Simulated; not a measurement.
This script for a ladder of methods at one geometry of CH₅AlF₂Si, SMILES F[SiH2][CH](F)[AlH2] with the program, Python API holds a mistake.

Script `run_methods.py`:
```python
"""One geometry of CH5AlF2Si, method by method."""

from pathlib import Path

import dft
import numpy as np

geometry_ang = [
    ("F", (-2.1374, -1.3461, 1.3242)),
    ("Si", (-1.0618, -0.1041, 0.9492)),
    ("C", (0.0244, -0.6906, -0.4396)),
    ("F", (-0.6265, -0.9535, -1.552)),
    ("Al", (1.3938, 0.715, -0.8718)),
    ("H", (-1.762, 1.1339, 0.5231)),
    ("H", (-0.2262, 0.1908, 2.15)),
    ("H", (0.6239, -1.5959, -0.1104)),
    ("H", (0.9008, 2.1786, -1.294)),
    ("H", (2.954, 0.4208, -0.6756)),
]
molecule = dft.Crystal.molecule()
for symbol, xyz in geometry_ang:
    molecule = molecule.atom(symbol, xyz)

base = molecule.calculation()

print("functional    E (Ha)        dipole (D)   HOMO (eV)  LUMO (eV)")
for name in ["r2scan0", "revpbe", "pbe", "lc_wpbe", "hf"]:
    report = base.functional(name).forces().orbitals().run(threads=1, runs_dir="runs").report
    lines = Path(report["orbitals_path"]).read_text().splitlines()
    field_of = lambda key: [line.split("=")[1].strip() for line in lines if line.startswith(key)]
    orbitals = [(27.211386 * float(e), s, float(n)) for e, s, n in zip(field_of("Ene="), field_of("Spin="), field_of("Occup="))]
    homo = max(e for e, _, n in orbitals if n > 0.5)
    lumo = min(e for e, _, n in orbitals if n < 0.5)
    dipole = 4.803205 * np.linalg.norm(report["charge_distribution"]["dipole_moment_e_ang"])
    print(f"{name:10s} {report['free_energy_ev'] / 27.211386246:14.6f} {dipole:9.3f} {homo:11.3f} {lumo:10.3f}")
```

Output of `python run_methods.py`:
```text
functional    E (Ha)        dipole (D)   HOMO (eV)  LUMO (eV)
Traceback (most recent call last):
  File "run_methods.py", line 28, in <module>
    report = base.functional(name).forces().orbitals().run(threads=1, runs_dir="runs").report
             ~~~~~~~~~~~~~~~~~~~~~~~~~~~~~~~~~~~~~~~~~~~~~^^^^^^^^^^^^^^^^^^^^^^^^^^^^
  ...
dft.RefusalError: crystal.periodic: [false, false, false] — plane waves serve no molecule in free space; run it in a periodic box (the manual's SCF settings, § Molecules in a box). Leave crystal.periodic out and type crystal.lattice, kpoints, scf.occupations.method, an open shell's moments and, for an ion, output.charged_corrections. Or set basis.gaussian
```
(Library frames cut from the traceback.)

Why does it end like this?

The fault: no basis is stated. The correction:

```diff
--- before
+++ after
@@ -23,3 +23,3 @@
 
-base = molecule.calculation()
+base = molecule.calculation().basis(gaussian="cc-pVDZ")
```

The mended script runs so:

```console
$ python run_methods.py
functional    E (Ha)        dipole (D)   HOMO (eV)  LUMO (eV)
r2scan0       -772.522195     2.031      -7.661     -2.016
revpbe        -772.520976     1.612      -6.015     -2.794
pbe           -772.178021     1.639      -6.066     -2.920
lc_wpbe       -772.408692     1.978     -10.094     -0.072
hf            -770.516942     2.414     -10.727      0.640
```

Notes:
- Total energies depend on the basis set; only differences at equal settings carry meaning.
- The geometry is a force-field or estimated start, not a minimum of this method, and the basis set is short of its limit. A lower total doesn't mark the better method: functionals have no common bound, and MP2 and coupled cluster aren't variational.
- Levels such as HOMO and LUMO are orbital energies: with these approximate functionals they aren't the ionisation energy and electron affinity, and their gap isn't the fundamental gap.
- For Al to Cl the sets with a tight d function, cc-pV(X+d)Z, are usual.
- Finished in 12 s on 1 thread of Intel(R) Xeon(R) 6975P-C (Granite Rapids) (shared host), peak memory 0.31 GiB.

(Lines on the test bed's own set-up are left out of the output.)
